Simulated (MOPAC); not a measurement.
# MoNH3O3 (SMILES [NH2][Mo](=[O])(=[O])[OH]): PM7

Aim: the vertical ionisation energy of MoNH3O3 at PM7, from 2 runs. 

The calculation is run with MOPAC 23.2.5.

2 further runs of the same task are left out: 2 set aside as unsound or not needed.

### Step 1. Starting point

MoNH3O3: 8 atoms, total charge 0, spin state singlet. As SMILES, `[NH2][Mo](=[O])(=[O])[OH]`. Geometry: optimised at PM7. This is one conformer, not always the lowest.

Bond lengths: N1–Mo2 2.000 Å, Mo2–O3 1.705 Å, Mo2–O4 1.705 Å, Mo2–O5 1.855 Å, N1–H6 0.998 Å, N1–H7 0.998 Å, O5–H8 0.916 Å. Angles: N1–Mo2–O3 103.5°, N1–Mo2–O4 103.5°, N1–Mo2–O5 117.6°, O3–Mo2–O4 105.9°, O3–Mo2–O5 112.6°, O4–Mo2–O5 112.6°, Mo2–N1–H6 123.9°, Mo2–N1–H7 123.9°, Mo2–O5–H8 172.7°, H6–N1–H7 111.4°.

### Step 2. The harmonic vibrations at PM7

input.mop reads:

```
FORCE THERMO PM7 AUX(PRECISION=6) T=10M THREADS=1
job H3MoNO3

N      0.441015 +1     1.043769 +1     0.986201 +1
Mo     0.212080 +1    -0.367534 +1    -0.412373 +1
O      1.545832 +1    -1.399488 +1    -0.158947 +1
O      0.531983 +1     0.459555 +1    -1.868955 +1
O     -1.400498 +1    -1.283286 +1    -0.451823 +1
H      0.275342 +1     2.015189 +1     0.828480 +1
H      0.889376 +1     0.889118 +1     1.864288 +1
H     -2.152223 +1    -1.794607 +1    -0.561988 +1
```

Command:

```bash
$ mopac input.mop
```

input.out, shortened:

```text
MOPAC v23.2.5
PM7 CALCULATION RESULTS
[...]
           Empirical Formula: H3 N O3 Mo  =     8 atoms
      MOLECULAR POINT GROUP   :   Cs
[...]
 DIPOLE           X         Y         Z       TOTAL
 POINT-CHG.    -2.235    -1.823     2.619     3.895
 HYBRID        -0.410    -0.214     0.307     0.555
 SUM           -2.645    -2.036     2.925     4.439
          GRADIENT NORM =   0.00283
[...]
          ZERO POINT ENERGY      24.040 KCAL/MOL
[...]
 FREQUENCY           111.42         N 1 -- H 7         +21.8% (191.4%)      4.5%
[...]
 FREQUENCY           126.55         Mo2 -- O 5         +24.7% (170.4%)      0.1%
[...]
 FREQUENCY          1574.59         N 1 -- H 6         +47.6% ( 57.9%)      3.3%
[...]
 FREQUENCY          2747.18         O 5 -- H 8         +99.2% ( 99.9%)    100.0%
[...]
 FREQUENCY          2764.75         N 1 -- H 6         +49.6% ( 72.2%)     97.9%
[...]
 FREQUENCY          2810.73         N 1 -- H 6         +49.7% ( 69.2%)     98.2%
[...]
   TEMP. (K)   PARTITION FUNCTION   H.O.F.    ENTHALPY  HEAT CAPACITY ENTROPY
                                   KCAL/MOL   CAL/MOLE    CAL/K/MOL  CAL/K/MOL
 298.00  VIB.     0.3498D+02                  2781.2375    17.8005    16.3969
         ROT.     0.1401D+06                   888.2803     2.9808    26.5292
         INT.     0.4900D+07                  3669.5178    20.7813    42.9260
         TRA.     0.1974D+28                  1480.4672     4.9680    41.1348
         TOT.                     -162.129    5149.9850    25.7493    84.0608
 200.00  VIB.     0.7400D+01                  1250.1064    13.1764    10.2278
         ROT.     0.7702D+05                   596.1613     2.9808    25.3405
[...]
           FORCE CONSTANT IN CARTESIAN COORDINATES (Millidynes/A)
    ATOM   CHEMICAL       X               Y               Z
   NUMBER   SYMBOL  FORCE CONSTANT  FORCE CONSTANT  FORCE CONSTANT
      1       N        7.689927        4.206761        2.372781
      2      Mo        7.688770       10.457846       10.141491
      3       O        0.693056        7.575430        0.391377
      4       O        0.692967        1.310373        6.656524
      5       O        2.481563        2.187010        4.150954
      6       H        1.867000        2.013576        1.361170
      7       H        1.866894        2.445379        0.929472
      8       H        1.421755        1.037326        2.029475
[...]
 * JOB ENDED NORMALLY *
[...]
```

It took 0.08 s on 1 thread of Intel Xeon 6975P-C (Granite Rapids), shared host.

### Step 3. The doublet cation: a single-point energy at PM7

mol.mop reads:

```
DISP CHARGE=1 UHF 1SCF PM7 THREADS=1 AUX(PRECISION=6)
H3MoNO3

N 0.441015 1 1.043769 1 0.986201 1
Mo 0.212080 1 -0.367534 1 -0.412373 1
O 1.545832 1 -1.399488 1 -0.158947 1
O 0.531983 1 0.459555 1 -1.868955 1
O -1.400498 1 -1.283286 1 -0.451823 1
H 0.275342 1 2.015189 1 0.828480 1
H 0.889376 1 0.889118 1 1.864288 1
H -2.152223 1 -1.794607 1 -0.561988 1
```

Command:

```bash
$ mopac mol.mop
```

mol.out, shortened:

```text
MOPAC v23.2.5
PM7 CALCULATION RESULTS
[...]
           Empirical Formula: H3 N O3 Mo  =     8 atoms
      MOLECULAR POINT GROUP   :   Cs
[...]
     SCF FIELD WAS ACHIEVED
[...]
                              SUM =         61.15872 KCAL/MOL = FINAL HEAT OF FORMATION
          TOTAL ENERGY            =      -1306.90366 EV
          ELECTRONIC ENERGY       =      -3617.95561 EV
          CORE-CORE REPULSION     =       2311.05195 EV
          COSMO AREA              =        114.83 SQUARE ANGSTROMS
          COSMO VOLUME            =        102.62 CUBIC ANGSTROMS
          IONIZATION POTENTIAL    =         16.163362 EV
          ALPHA SOMO LUMO (EV)    =        -16.364 -4.981
          BETA  SOMO LUMO (EV)    =        -16.163 -9.185
          NO. OF ALPHA ELECTRONS  =         16
          NO. OF BETA  ELECTRONS  =         15
          MOLECULAR WEIGHT        =        160.9686         POINT GROUP:  Cs
[...]
              NET ATOMIC CHARGES AND DIPOLE CONTRIBUTIONS
  ATOM NO.   TYPE          CHARGE      No. of ELECS.   s-Pop       p-Pop       d-Pop
    1          N          -0.238620        5.2386     1.60039     3.63823
    2         Mo           1.681863        4.3181     0.26519     0.02320     4.02974
    3          O          -0.385128        6.3851     1.82963     4.55550
    4          O          -0.385141        6.3851     1.82963     4.55551
    5          O          -0.722347        6.7223     1.69526     5.02708
    6          H           0.307609        0.6924     0.69239
    7          H           0.307609        0.6924     0.69239
    8          H           0.434155        0.5658     0.56584
 DIPOLE           X         Y         Z       TOTAL
 POINT-CHG.    -1.629     4.219     5.552     7.161
 HYBRID        -0.440     0.249     0.531     0.734
 SUM           -2.070     4.467     6.084     7.826
[...]
                    (S**2)  =    0.775654
[...]
 * JOB ENDED NORMALLY *
[...]
```

Run time: 0.04 s. Hardware: 1 thread of Intel Xeon 6975P-C (Granite Rapids), shared host.

### Step 4. What came out

Level: PM7.

| quantity | value |
| --- | --- |
| run 2, PM7: heat of formation | -162.1 kcal/mol |
| run 2, PM7: lowest harmonic wavenumber | 111 cm⁻¹ |
| run 2, PM7: highest harmonic wavenumber | 2811 cm⁻¹ |
| run 2, PM7: zero-point energy | 100.6 kJ/mol |
| doublet cation: total energy | -48.02782 Eh |
| doublet cation: HOMO energy (over α and β) | -16.16 eV |
| doublet cation: LUMO energy (over α and β) | -9.19 eV |
| doublet cation: dispersion energy | -1.77 kJ/mol |
| doublet cation: heat of formation | 61.2 kcal/mol |
| doublet cation: ⟨S²⟩ | 0.776 |
| vertical ionisation energy (to the doublet cation) | 9.683 eV |

In words: Removing an electron at fixed nuclei costs 9.68 eV (934 kJ/mol). All 18 modes (run 2, PM7) are real, so the shape is a minimum at this level.
